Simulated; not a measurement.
**Mn3I: one candidate structure**

Where does Mn3I go from the start given, A15 type (Pm-3n, No. 223)?

Method: DFT PBE, scalar-relativistic, plane waves, PAW.

### Step 1. The structure to begin with

The structure is cubic, space group Pm-3n (No. 223). The conventional cell has a = 5.530 Å, b = 5.530 Å, c = 5.530 Å, α = 90.00°, β = 90.00°, γ = 90.00°. Mn (site symmetry -4m2) has 2 Mn at 2.76 Å and 4 I at 3.09 Å as nearest neighbours. I (site symmetry m-3) has 12 Mn at 3.09 Å as nearest neighbours.

As a file:

```cif
data_structure
_symmetry_space_group_name_H-M 'Pm-3n'
_symmetry_Int_Tables_number 223
_cell_length_a 5.5297
_cell_length_b 5.5297
_cell_length_c 5.5297
_cell_angle_alpha 90.000
_cell_angle_beta 90.000
_cell_angle_gamma 90.000
_cell_volume 169.09
loop_
_atom_site_label
_atom_site_type_symbol
_atom_site_symmetry_multiplicity
_atom_site_Wyckoff_symbol
_atom_site_fract_x
_atom_site_fract_y
_atom_site_fract_z
_atom_site_occupancy
Mn1 Mn 6 c 0.00000 0.50000 0.25000 1
I1 I 2 a 0.00000 0.00000 0.00000 1
```

### Step 2. Quick check of gap, pressure and forces

File input.yaml:

```yaml
crystal:
  lattice:
    - [5.5297285763, 0.0, 0.0]
    - [0.0, 5.5297285763, 0.0]
    - [0.0, 0.0, 5.5297285763]
  atoms:
    - { symbol: Mn, position: [0.0, 0.5, 0.25], spin: 4.0 }
    - { symbol: Mn, position: [0.0, 0.5, 0.75], spin: 4.0 }
    - { symbol: Mn, position: [0.25, 0.0, 0.5], spin: 4.0 }
    - { symbol: Mn, position: [0.75, 0.0, 0.5], spin: 4.0 }
    - { symbol: Mn, position: [0.5, 0.75, 0.0], spin: 4.0 }
    - { symbol: Mn, position: [0.5, 0.25, 0.0], spin: 4.0 }
    - { symbol: I, position: [0.0, 0.0, 0.0] }
    - { symbol: I, position: [0.5, 0.5, 0.5] }
basis:
  ecutwfc: 420
kpoints:
  mp_grid: { grid: [4, 4, 4] }
hamiltonian:
  xc: pbe
scf:
  occupations: { method: gaussian, width: 0.1 }
  lower_state_search: "off"
output:
  forces: true
  stress: true
  eigenvalues: true
  populations: true
magnetization:
  spin_polarized: true
```

Started as:

```bash
$ dft run input.yaml --threads 1 --pin off --max-ram 2560MiB --backend cpu --events-out ev --progress --plain --runs-dir out
```

Standard output:

```text
Warning: RAYON_NUM_THREADS=1 ignored (pool sized by the plan → 1); use --threads N
Engine: dft, aarch64-unknown-linux-gnu
Pseudopotentials: kind: paw
Pseudopotential: Mn, paw, valence charge 15, recommended cutoff 420 eV (normal), Mn.paw
Pseudopotential: I, paw, valence charge 17, recommended cutoff 420 eV (normal), I.paw
Functional definition: PBE
  parameter kappa = 0.804
  parameter beta = 0.06672455060314922
  exchange = pbe_x(kappa = kappa, mu = beta*pi^2/3)
  correlation = pbe_c(beta = beta)
Crystal: 8 atoms, lattice volume = 169.087 Å³
Basis set: ecut = 420 eV, 3287 PW (Γ), exchange–correlation on 80×80×80 points (8 copies of the dense FFT grid, shifted against one another)
Bands: 89, of which v1, the nominal top of the filled ones, is band 62 counted from 1 (61 counted from 0)
Symmetry: 48 space group operations
Space group: Pm-3n (ITA 223), of the structure as read, at distance tolerance 5.5e-5 Å
Magnetic group: BNS 223.104 (UNI 1606), of the structure as read, at distance tolerance 5.5e-5 Å
k-points: 10 of 64
Non-local potential: Mn, projectors of the file, l = 0: 3, l = 1: 2, l = 2: 3, l = 3: 1
Non-local potential: I, projectors of the file, l = 0: 2, l = 1: 2, l = 2: 2, l = 3: 2
PAW form: soft (Blöchl's): semilocal exchange-correlation on the pseudo side does not see the compensation charge
PAW one-centre angular grid: Mn, 590 points (default); XC on 64 Gauss nodes
PAW one-centre angular grid: I, 590 points (default); XC on 64 Gauss nodes
Initial density: superposition of atomic densities (chi_scale 0.1, normalization cell, long waves kept (reshape's long-wave potential 0.00 eV rms))
Starting moments: Σ|m| = 24 μB on 6 of 8 sites
Initial wavefunctions: pseudopotential atomic-orbital guess
Functional: x = pbe(κ = 0.804, μ = 0.2195149727645171), c = pbe(β = 0.06672455060314922)
SCF iter   1: F=—  HF=-38436.190628 eV  |F-HF|=—  |Δ(HF+E_count)|=         —  Δρ=1.56e-1 (↑1.07e-1 ↓1.56e-1)  dr2=1.48e2  dr2_m=1.51e0  M=18.789 μB ∫|m|=19.373 μB  β_m=0.30  ethr=3.10e-3  ⟨swp⟩=6.0  Hψ=6051  notcnv=0  defer=15
preconditioner: auto → Kerker (q_TF=auto, 2.591 Å⁻¹)  [metal: Δε(μ)=0.021 eV  Ē_g=7.181 eV  σ=0.100 eV  W_gap=0.12  n_scr=56 (ndim 8)  ℏωp=21.4 eV  f_vac=0.000  D(μ)=18.71/eV (n_scr^D=250)]
spin=Collinear: Kerker preconditioning applied to the charge; magnetization (m = ρ↑ − ρ↓) channel mixes plain (no charge-response kernel on spin).
SCF iter   2: F=—  HF=-38416.122795 eV  |F-HF|=—  |Δ(HF+E_count)|=    2.01e1  Δρ=3.56e-2 (↑2.72e-2 ↓3.56e-2)  dr2=1.81e1  dr2_m=1.83e-1  M=21.872 μB ∫|m|=22.341 μB  β_m=0.30  ethr=3.10e-3  ⟨swp⟩=3.1  Hψ=3884  notcnv=0  defer=234
SCF iter   3: F=—  HF=-38413.117912 eV  |F-HF|=—  |Δ(HF+E_count)|=    3.00e0  Δρ=2.02e-2 (↑1.84e-2 ↓2.02e-2)  dr2=6.46e0  dr2_m=5.95e-2  M=22.834 μB ∫|m|=23.195 μB  β_m=0.30  ethr=3.10e-3  ⟨swp⟩=2.5  Hψ=2412  notcnv=0  defer=219
Mixer restart at iter 3: flushing history
spin-set hold released at iteration 3 (the charge has settled, or the pull on large starting moments outlasts its swing): the magnetisation degrees of freedom join the quasi-Newton model from the next iteration; the mixer history was flushed
SCF iter   4: F=—  HF=-38412.275515 eV  |F-HF|=—  |Δ(HF+E_count)|=   8.42e-1  Δρ=1.58e-2 (↑1.38e-2 ↓1.58e-2)  dr2=3.83e0  dr2_m=4.00e-2  M=23.014 μB ∫|m|=23.409 μB  β_m=0.65  ethr=3.10e-3  ⟨swp⟩=2.0  Hψ=1945  notcnv=0  defer=219
SCF iter   5: F=—  HF=-38411.314422 eV  |F-HF|=—  |Δ(HF+E_count)|=   9.61e-1  Δρ=9.85e-3 (↑3.26e-3 ↓9.85e-3)  dr2=1.79e-1  dr2_m=3.48e-2  M=23.786 μB ∫|m|=24.244 μB  β_m=0.82  ethr=3.09e-3  ⟨swp⟩=3.2  Hψ=3077  notcnv=0  defer=208
SCF iter   6: F=—  HF=-38411.340069 eV  |F-HF|=—  |Δ(HF+E_count)|=   2.56e-2  Δρ=8.37e-3 (↑8.37e-3 ↓2.80e-3)  dr2=1.60e-1  dr2_m=1.33e-2  M=23.824 μB ∫|m|=24.293 μB  β_m=0.70  ethr=1.45e-4  ⟨swp⟩=2.5  Hψ=3252  notcnv=0  defer=208
SCF iter   7: F=—  HF=-38411.307797 eV  |F-HF|=—  |Δ(HF+E_count)|=   3.23e-2  Δρ=1.48e-3 (↑1.48e-3 ↓8.05e-4)  dr2=5.15e-3  dr2_m=9.90e-4  M=23.956 μB ∫|m|=24.414 μB  β_m=0.85  ethr=1.29e-4  ⟨swp⟩=2.2  Hψ=2421  notcnv=0  defer=208
SCF iter   8: F=—  HF=-38411.308580 eV  |F-HF|=—  |Δ(HF+E_count)|=   7.83e-4  Δρ=4.31e-4 (↑4.30e-4 ↓4.31e-4)  dr2=9.01e-4  dr2_m=2.77e-5  M=23.981 μB ∫|m|=24.438 μB  β_m=0.93  ethr=4.15e-6  ⟨swp⟩=2.1  Hψ=1929  notcnv=0  defer=208
SCF iter   9: F=—  HF=-38411.308557 eV  |F-HF|=—  |Δ(HF+E_count)|=   2.30e-5  Δρ=2.37e-4 (↑2.37e-4 ↓1.79e-4)  dr2=2.12e-4  dr2_m=8.41e-6  M=23.987 μB ∫|m|=24.443 μB  β_m=0.96  ethr=7.27e-7  ⟨swp⟩=2.8  Hψ=2718  notcnv=0  defer=208
SCF iter  10: F=—  HF=-38411.308537 eV  |F-HF|=—  |Δ(HF+E_count)|=   2.07e-5  Δρ=3.43e-5 (↑3.43e-5 ↓3.43e-5)  dr2=5.67e-6  dr2_m=4.78e-7  M=23.985 μB ∫|m|=24.440 μB  β_m=0.98  ethr=1.71e-7  ⟨swp⟩=2.0  Hψ=1960  notcnv=0  defer=208
SCF iter  11: F=—  HF=-38411.308522 eV  |F-HF|=—  |Δ(HF+E_count)|=   1.48e-5  Δρ=6.30e-6 (↑4.83e-6 ↓6.30e-6)  dr2=2.21e-7  dr2_m=6.76e-9  M=23.985 μB ∫|m|=24.440 μB  β_m=0.99  ethr=4.57e-9  ⟨swp⟩=2.0  Hψ=2152  notcnv=0  defer=208
SCF iter  12: F=-38411.308522 eV  HF=-38411.308522 eV  |F-HF|=1.76e-8  |Δ(HF+E_count)|=   3.71e-9  Δρ=2.42e-6 (↑2.42e-6 ↓1.94e-6)  dr2=3.07e-8  dr2_m=2.58e-10  M=23.985 μB ∫|m|=24.440 μB  ethr=8.06e-11  ⟨swp⟩=12.8  Hψ=9191  notcnv=0
SCF 1 converged in 12 iterations: F = -38411.308522 eV  dr2 = 3.07e-8
SCF converged after 12 iterations
Magnetization: 23.9851 μB (73.9925 up, 50.0075 down)
Absolute magnetization: 24.4206 μB (∫|ρ↑−ρ↓|, with the PAW one-centre terms)
Spin contamination: 0.6164 ħ² per cell (⟨S²⟩ above its minimum at these occupations)
Per-site moments (μB) at R_I (Å): [(3.8480829920701076, 1.1405065188618748), (3.8480829920701076, 1.1405065188618748), (3.84808299207011, 1.1405065188618748), (3.84808299207011, 1.1405065188618748), (3.848082992070108, 1.1405065188618748), (3.8480829920701085, 1.1405065188618748), (0.050376078316669175, 1.2751250524783995), (0.05037607831667089, 1.2751250524783995)]
Free energy (F): -38411.308522 eV
Harris-Foulkes:  -38411.308522 eV  (|F-HF|=1.76e-8)
Internal energy: -38411.245567 eV  (E = F + TS)
E sigma→0 (E₀):  -38411.277044 eV
Entropy (-TS):   -0.062955 eV (-7.869 meV/atom)
Fermi energy:    11.836521 eV
--- Per-component energies (eV) ---
  E_band       = -2353.248509
  E_kinetic    = 2179.031459
  E_local      = -16091.855434  (includes V_loc(G=0)·N_el)
  E_nonlocal   = 1325.166179
  E_hartree    = 7011.591385
  E_xc         = -919.330208
  E_vxc        = -1104.660741  (∫ρ·V_xc dr)
  E_paw        = -17470.128481  (= ΣΔE_a)
  E_vpaw       = -2684.132460  (= ΣTr[D̂ρ^β])
  E_aug_tail   = -0.000111  (compensation charges beyond the density's cutoff)
  E_ewald      = -14445.720356
  E_smearing   = -0.062955  (= −TS)
  E_closure    = -0.000000  (closes the sum)
  Σ components = -38411.308522   (vs F -38411.308522, Δ=0.00e0)
--- Forces (eV/Å), atoms counted from 1 ---
  atom   1  Mn     0.00000000     0.00000000     0.00000000
  atom   2  Mn     0.00000000     0.00000000     0.00000000
  atom   3  Mn     0.00000000    -0.00000000     0.00000000
  atom   4  Mn    -0.00000000     0.00000000     0.00000000
  atom   5  Mn     0.00000000     0.00000000     0.00000000
  atom   6  Mn    -0.00000000     0.00000000     0.00000000
  atom   7  I      0.00000000    -0.00000000     0.00000000
  atom   8  I      0.00000000     0.00000000     0.00000000
  max |Σ_I F_I| component: 1.16e-18 eV/Å
--- Stress (GPa, compression-positive) ---
       -5.690607       0.000000       0.000000
        0.000000      -5.690607       0.000000
        0.000000       0.000000      -5.690607
  P = ⅓ Tr σ = -5.6906 GPa (-56.906 kbar)
--- Band table (eV; the first three rows and the last of 20) ---
  k-point 0 ↑: bands = ["-69.2592", "-69.2573", "-69.2573", "-69.2455", "-69.2455", "-69.2455", "-38.0956", "-38.0956", "-38.0956", "-38.0805", "-38.0805", "-38.0805", "-38.0783", "-38.0783", "-38.0783", "-38.0740", "-38.0740", "-38.0740", "-37.9369", "-37.9369", "-37.9306", "-37.8084", "-37.8084", "-37.8084", "-35.3197", "-35.3197", "-35.3195", "-35.3195", "-35.3189", "-35.3189", "-35.3189", "-35.3189", "-35.3189", "-35.3189", "-3.2023", "-2.8284", "5.6758", "5.6758", "5.6758", "6.3940", "6.3940", "6.3940", "7.6693", "7.9849", "7.9849", "8.6250", "8.6250", "8.6250", "8.7949", "8.9836", "8.9995", "8.9995", "8.9995", "9.1852", "9.1852", "9.6759", "9.6967", "9.6967", "9.6967", "9.8833", "9.8833", "10.1273", "10.1273", "10.1273", "10.1443", "10.1443", "10.1443", "10.5940", "10.5940", "10.6188", "10.6188", "10.6188", "10.6312", "10.6312", "10.6312", "14.4044", "14.4044", "14.7064", "14.7064", "14.7064", "16.0742", "16.0742", "16.0742", "16.4874", "16.4874", "16.4874", "16.6448", "17.7312", "17.7312"]
  k-point 1 ↑: bands = ["-69.2586", "-69.2575", "-69.2558", "-69.2473", "-69.2455", "-69.2455", "-38.0950", "-38.0950", "-38.0935", "-38.0828", "-38.0818", "-38.0818", "-38.0777", "-38.0769", "-38.0769", "-38.0747", "-38.0747", "-38.0746", "-37.9362", "-37.9336", "-37.9159", "-37.8270", "-37.8084", "-37.8084", "-35.3197", "-35.3197", "-35.3196", "-35.3196", "-35.3190", "-35.3190", "-35.3190", "-35.3189", "-35.3189", "-35.3189", "-3.1321", "-2.8655", "5.4028", "5.7199", "5.7975", "5.7975", "6.3484", "6.3484", "8.1079", "8.2401", "8.3720", "8.6549", "8.6753", "8.6753", "8.8354", "8.9543", "8.9543", "8.9873", "9.1370", "9.1676", "9.3457", "9.5388", "9.6789", "9.6789", "9.6973", "9.8215", "9.8418", "10.0280", "10.0280", "10.1252", "10.1252", "10.1452", "10.1571", "10.1608", "10.1620", "10.4898", "10.4898", "10.6576", "10.6576", "11.2777", "11.6068", "13.1845", "14.2528", "14.3216", "14.3216", "15.0181", "15.1072", "15.3121", "15.3121", "17.0061", "17.6458", "17.6458", "17.8299", "18.6403", "18.7204"]
  k-point 2 ↑: bands = ["-69.2580", "-69.2580", "-69.2517", "-69.2517", "-69.2455", "-69.2455", "-38.0944", "-38.0944", "-38.0883", "-38.0883", "-38.0822", "-38.0822", "-38.0771", "-38.0771", "-38.0762", "-38.0762", "-38.0747", "-38.0747", "-37.9347", "-37.9347", "-37.8717", "-37.8717", "-37.8084", "-37.8084", "-35.3197", "-35.3197", "-35.3196", "-35.3196", "-35.3191", "-35.3191", "-35.3190", "-35.3190", "-35.3189", "-35.3189", "-2.9821", "-2.9821", "5.2421", "5.2421", "5.9672", "5.9672", "6.2614", "6.2614", "8.4384", "8.4384", "8.7391", "8.7391", "8.7955", "8.7955", "8.8531", "8.8531", "8.9253", "8.9253", "8.9319", "8.9319", "9.5136", "9.5136", "9.6570", "9.6570", "9.6912", "9.6912", "9.7876", "9.7876", "9.9167", "9.9167", "10.1798", "10.1798", "10.1966", "10.1966", "10.3082", "10.3082", "10.6780", "10.6780", "11.4835", "11.4835", "11.7979", "11.7979", "14.0726", "14.0726", "14.8989", "14.8989", "15.1120", "15.1120", "15.8642", "15.8642", "17.0628", "17.0628", "19.6375", "19.6375", "20.0562"]
  k-point 9 ↓: bands = ["-65.1053", "-65.1053", "-65.1053", "-65.1053", "-65.1053", "-65.1053", "-35.2997", "-35.2997", "-35.2997", "-35.2997", "-35.2997", "-35.2997", "-35.2987", "-35.2987", "-35.2987", "-35.2987", "-33.9662", "-33.9662", "-33.9559", "-33.9559", "-33.9559", "-33.9559", "-33.9559", "-33.9559", "-33.9494", "-33.9494", "-33.9494", "-33.9494", "-33.9193", "-33.9193", "-33.9193", "-33.9193", "-33.9193", "-33.9193", "-2.8608", "-2.8608", "5.9291", "5.9291", "5.9291", "5.9291", "5.9291", "5.9291", "11.0303", "11.0303", "11.0303", "11.0303", "11.0303", "11.0303", "12.1345", "12.1345", "12.1345", "12.1345", "12.1345", "12.1345", "12.3436", "12.3436", "12.3436", "12.3436", "13.2637", "13.2637", "13.2910", "13.2910", "13.2910", "13.2910", "13.2910", "13.2910", "13.5491", "13.5491", "13.5491", "13.5491", "13.5491", "13.5491", "15.1795", "15.1795", "15.3142", "15.3142", "15.3142", "15.3142", "15.3142", "15.3142", "18.4850", "18.4850", "18.4850", "18.4850", "19.8872", "19.8872", "19.8872", "19.8872", "19.8872"]
--- Löwdin populations: 8 sites ---
  site symbol       q [e]    m [muB]
     0     Mn     14.6772     4.0353
     1     Mn     14.6772     4.0353
     2     Mn     14.6772     4.0353
     3     Mn     14.6772     4.0353
     4     Mn     14.6772     4.0353
     5     Mn     14.6772     4.0353
     6      I     17.0831     0.0886
     7      I     17.0831     0.0886
  spilling = 0.014277 (of n_electrons = 124.000000)
```

Wall time 28 s (1 thread of Arm Neoverse V2, shared host); peak memory 0.61 GiB.

Site by site:

```tsv
atom	moment in the atom's sphere (μB)	Löwdin electrons
Mn1	3.85	14.68
Mn2	3.85	14.68
Mn3	3.85	14.68
Mn4	3.85	14.68
Mn5	3.85	14.68
Mn6	3.85	14.68
I7	0.05	17.08
I8	0.05	17.08
```

The Löwdin counts miss 1.77 of the 124 electrons, which the atomic orbitals do not span, so they are no charges.

From the probe: pressure -5.7 GPa, largest force 0.00 eV/Å, gap on this mesh none (metal). Stress or forces are large, so a loose relaxation on a coarse mesh comes first.

(Part 1 of 3 ends here.)
